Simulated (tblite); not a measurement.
# A workflow on WN4H6 (SMILES [NH]=[W](=[NH])([NH2])[NH2])

Wanted: energy and forces (GFN2-xTB), then energy and forces, then energy and forces of WN4H6. The setting varied is the starting guess. The job is set up through an ASE script.

Program for the calculation: tblite 0.8.0.

3 further runs of the same task are left out: 3 set aside as unsound or not needed.

## (1) Starting point

The species is WN4H6 (11 atoms), meant as a singlet with charge 0. As SMILES, `[NH]=[W](=[NH])([NH2])[NH2]`. Geometry: a GFN2-xTB relaxation, a rough one for these elements and not checked as a minimum. This is one conformer, not always the lowest.

Bond lengths: N1–W2 1.787 Å, W2–N3 1.787 Å, W2–N4 2.011 Å, W2–N5 2.011 Å, N1–H6 1.023 Å, N3–H7 1.023 Å, N4–H8 1.024 Å, N4–H9 1.024 Å, N5–H10 1.024 Å, N5–H11 1.025 Å. Some angles: N1–W2–N3 115.1°, N1–W2–N4 107.8°, N1–W2–N5 107.9°, N3–W2–N4 107.8°, N3–W2–N5 107.7°, N4–W2–N5 110.7°, W2–N1–H6 164.3°, W2–N3–H7 164.0°, W2–N4–H8 125.6°, W2–N4–H9 125.6°.

## (2) Energy and forces at GFN2-xTB (run 1)

start.xyz reads:

```xyz
11

N     -1.661300    -0.046970    -0.955670
W     -0.087290    -0.169420    -0.118830
N      0.743580    -1.741810    -0.294510
N     -0.409660     0.139460     1.842000
N      1.122980     1.249400    -0.871180
H     -2.500240    -0.239290    -1.508150
H      0.987950    -2.701720    -0.549580
H      0.088350    -0.323680     2.608190
H     -1.234400     0.592880     2.246650
H      2.130490     1.150190    -1.027420
H      0.819530     2.090960    -1.371500
```

xtb_job.py reads:

```python
import json
import numpy as np
from ase.io import read
from tblite.ase import TBLite
from ase.units import Hartree
from ase.units import Debye

mol = read("start.xyz")
start = mol.get_positions()

mol.calc = TBLite(method="GFN2-xTB", guess="sad")
print(f"Potential energy: {mol.get_potential_energy() / Hartree:.6f} Eh")
print(f"Dipole: {np.linalg.norm(mol.get_dipole_moment()) / Debye:.4f} D")
print("Charges:", np.round(mol.get_charges(), 4))
print("Forces (eV/angstrom):")
for a, F in zip(mol, mol.get_forces()):
    print(f"{a.symbol:<2} {F[0]:11.6f} {F[1]:11.6f} {F[2]:11.6f}")
json.dump(dict(energy=mol.get_potential_energy(), forces=mol.get_forces().tolist(), dipole=mol.get_dipole_moment().tolist(), charges=mol.get_charges().tolist(),
               symbols=mol.get_chemical_symbols(), start=start.tolist(), final=mol.positions.tolist()), open("results.json", "w"))
```

Started as:

```sh
$ python xtb_job.py
```

Output:

```text
------------------------------------------------------------
  cycle        total energy    energy error   density error
------------------------------------------------------------
      1     -16.09174237572  -1.6253007E+01   3.4789821E-01
      2     -6.341983280409   9.7497591E+00   7.3934417E-01
      3     -16.26247531445  -9.9204920E+00   2.9018824E-01
      4     -16.56126738530  -2.9879207E-01   1.9554906E-01
      5     -17.06679841271  -5.0553103E-01   1.1646977E-01
      6     -17.08490410256  -1.8105690E-02   8.6526825E-02
      7     -17.15460655795  -6.9702455E-02   3.8433757E-02
      8     -17.15730410416  -2.6975462E-03   3.2416814E-02
      9     -17.15738551298  -8.1408824E-05   1.3104778E-02
     10     -17.15777400037  -3.8848739E-04   1.0782778E-02
     11     -17.15858072234  -8.0672197E-04   6.7141560E-03
     12     -17.15884684742  -2.6612507E-04   5.3925027E-03
     13     -17.15918358661  -3.3673920E-04   1.6307914E-03
     14     -17.15918372478  -1.3816202E-07   1.2105089E-03
     15     -17.15917683169   6.8930886E-06   1.2304491E-03
     16     -17.15918774573  -1.0914040E-05   2.2931593E-04
     17     -17.15918782429  -7.8565872E-08   1.0477475E-04
     18     -17.15918782606  -1.7672086E-09   4.2147505E-05
     19     -17.15918783762  -1.1557404E-08   4.0792118E-06
------------------------------------------------------------

 total:                                   0.017 sec
Potential energy: -17.159188 Eh
Dipole: 3.3459 D
Charges: [-0.4499  0.6194 -0.4498 -0.3771 -0.377   0.1675  0.1675  0.1748  0.1749
  0.175   0.1746]
Forces (eV/angstrom):
N     0.000594    0.002630    0.003248
W     0.001631    0.000915    0.001038
N    -0.001529    0.001514   -0.003250
N    -0.000488    0.000632    0.001025
N    -0.007365    0.015760   -0.006000
H    -0.000996   -0.001565   -0.001676
H     0.000892   -0.000612    0.001223
H    -0.002046   -0.000540   -0.001722
H     0.002447   -0.000560   -0.001105
H     0.000921    0.002544   -0.000137
H     0.005940   -0.020718    0.007355
```

It took 1.6 s on 1 thread of Intel Xeon at 2.50GHz (Skylake/Cascade Lake), shared host.

## (3) Energy and forces at GFN2-xTB (run 2)

molecule.xyz reads:

```xyz
11

N     -1.661300    -0.046970    -0.955670
W     -0.087290    -0.169420    -0.118830
N      0.743580    -1.741810    -0.294510
N     -0.409660     0.139460     1.842000
N      1.122980     1.249400    -0.871180
H     -2.500240    -0.239290    -1.508150
H      0.987950    -2.701720    -0.549580
H      0.088350    -0.323680     2.608190
H     -1.234400     0.592880     2.246650
H      2.130490     1.150190    -1.027420
H      0.819530     2.090960    -1.371500
```

script.py reads:

```python
import json
import numpy as np
from ase.io import read
from tblite.ase import TBLite
from ase.units import kcal, mol as mol_
from ase.units import Debye

system = read("molecule.xyz")
start = system.get_positions()

system.calc = TBLite(method="GFN2-xTB", guess="eeq")
print(f"Energy: {system.get_potential_energy() / (kcal / mol_):.6f} kcal/mol")
print(f"Dipole: {np.linalg.norm(system.get_dipole_moment()) / Debye:.4f} D")
print("Charges:", np.round(system.get_charges(), 4))
print("Forces (eV/angstrom):")
for a, F in zip(system, system.get_forces()):
    print(f"{a.symbol:<2} {F[0]:11.6f} {F[1]:11.6f} {F[2]:11.6f}")
json.dump(dict(energy=system.get_potential_energy(), forces=system.get_forces().tolist(), dipole=system.get_dipole_moment().tolist(), charges=system.get_charges().tolist(),
               symbols=system.get_chemical_symbols(), start=start.tolist(), final=system.positions.tolist()), open("results.json", "w"))
```

Started as:

```sh
$ python script.py
```

Output:

```text
------------------------------------------------------------
  cycle        total energy    energy error   density error
------------------------------------------------------------
      1      1.327015590935   1.1657511E+00   7.9912339E-01
      2     -6.826928677456  -8.1539443E+00   7.3408548E-01
      3     -11.77226222042  -4.9453335E+00   5.1309515E-01
      4     -13.97144416576  -2.1991819E+00   4.0015858E-01
      5     -14.45541239813  -4.8396823E-01   3.7076932E-01
      6     -15.79607154278  -1.3406591E+00   2.6684117E-01
      7     -16.54520471998  -7.4913318E-01   4.5108312E-01
      8     -16.30635721662   2.3884750E-01   4.8531425E-01
      9     -16.51905177000  -2.1269455E-01   4.7166354E-01
     10     -16.10821405902   4.1083771E-01   3.0810229E-01
[... 14 lines of this table left out ...]
     25     -17.15918767783  -1.6538670E-07   9.7540767E-05
     26     -17.15918782935  -1.5151361E-07   2.4933848E-05
     27     -17.15918782861   7.4075501E-10   2.4572665E-05
     28     -17.15918783767  -9.0644541E-09   4.4705127E-06
------------------------------------------------------------

 total:                                   0.021 sec
Energy: -10767.552932 kcal/mol
Dipole: 3.3458 D
Charges: [-0.4499  0.6194 -0.4498 -0.3771 -0.377   0.1675  0.1675  0.1748  0.1749
  0.175   0.1746]
Forces (eV/angstrom):
N     0.000596    0.002620    0.003245
W     0.001632    0.000920    0.001041
N    -0.001536    0.001509   -0.003256
N    -0.000496    0.000639    0.001066
N    -0.007340    0.015790   -0.006016
H    -0.001004   -0.001572   -0.001683
H     0.000890   -0.000622    0.001218
H    -0.002042   -0.000542   -0.001727
H     0.002446   -0.000559   -0.001111
H     0.000920    0.002538   -0.000133
H     0.005935   -0.020721    0.007356
```

It took 1.3 s on 1 thread of Intel Xeon at 2.50GHz (Skylake/Cascade Lake), shared host.

## (4) Energy and forces at GFN2-xTB (run 3)

molecule.xyz is that of step 3.

Changes to script.py since step 3:

```diff
@@ -10,6 +10,7 @@
 
-system.calc = TBLite(method="GFN2-xTB", guess="eeq")
-print(f"Energy: {system.get_potential_energy() / (kcal / mol_):.6f} kcal/mol")
+system.calc = TBLite(method="GFN2-xTB", multiplicity=1, guess="eeqbc")
+print(f"Potential energy: {system.get_potential_energy() / (kcal / mol_):.6f} kcal/mol")
 print(f"Dipole: {np.linalg.norm(system.get_dipole_moment()) / Debye:.4f} D")
-print("Charges:", np.round(system.get_charges(), 4))
+for a, q in zip(system, system.get_charges()):
+    print(f"{a.symbol}{a.index + 1} {q:+.4f}")
 print("Forces (eV/angstrom):")
```

Started as:

```sh
$ python script.py
```

Output:

```text
------------------------------------------------------------
  cycle        total energy    energy error   density error
------------------------------------------------------------
      1     -16.95919213302  -1.7120457E+01   2.3161858E-01
      2     -15.60165014308   1.3575420E+00   6.7133832E-01
      3     -17.07492864048  -1.4732785E+00   1.3966416E-01
      4     -17.08624699803  -1.1318358E-02   1.0562634E-01
      5     -17.15540961542  -6.9162617E-02   5.0551440E-02
      6     -17.15182520080   3.5844146E-03   5.3767575E-02
      7     -17.12110177115   3.0723430E-02   5.5719458E-02
      8     -17.14619299444  -2.5091223E-02   3.2299166E-02
      9     -17.14883885214  -2.6458577E-03   2.9144792E-02
     10     -17.15619268823  -7.3538361E-03   2.1889535E-02
     11     -17.15901179572  -2.8191075E-03   6.3205883E-03
     12     -17.15913353938  -1.2174366E-04   4.7231439E-03
     13     -17.15917274107  -3.9201687E-05   2.6755720E-03
     14     -17.15917798829  -5.2472273E-06   1.8727910E-03
     15     -17.15918780658  -9.8182840E-06   1.3351129E-04
     16     -17.15918782485  -1.8271454E-08   9.7157570E-05
     17     -17.15918783592  -1.1067030E-08   2.6987826E-05
     18     -17.15918783778  -1.8614017E-09   3.3001322E-06
------------------------------------------------------------

 total:                                   0.013 sec
Potential energy: -10767.552932 kcal/mol
Dipole: 3.3458 D
N1 -0.4499
W2 +0.6194
N3 -0.4498
N4 -0.3771
N5 -0.3770
H6 +0.1675
H7 +0.1675
H8 +0.1748
H9 +0.1749
H10 +0.1750
H11 +0.1746
Forces (eV/angstrom):
N     0.000602    0.002626    0.003251
W     0.001628    0.000912    0.001038
N    -0.001535    0.001518   -0.003251
N    -0.000496    0.000633    0.001052
N    -0.007347    0.015780   -0.006016
H    -0.000999   -0.001570   -0.001680
H     0.000890   -0.000616    0.001220
H    -0.002043   -0.000541   -0.001728
H     0.002448   -0.000560   -0.001111
H     0.000917    0.002539   -0.000133
H     0.005936   -0.020723    0.007358
```

Run time: 1.2 s. Hardware: 1 thread of Intel Xeon at 2.50GHz (Skylake/Cascade Lake), shared host.

## (5) Results

| quantity | value |
| --- | --- |
| run 1, GFN2-xTB: total energy | -17.15919 Eh |
| run 1, GFN2-xTB: dipole moment | 3.35 D |
| run 1, GFN2-xTB: largest force on an atom | 0.023 eV/Å |

What this shows: Mulliken charges (run 1, GFN2-xTB) run from -0.45 on N1 to +0.62 on W2.
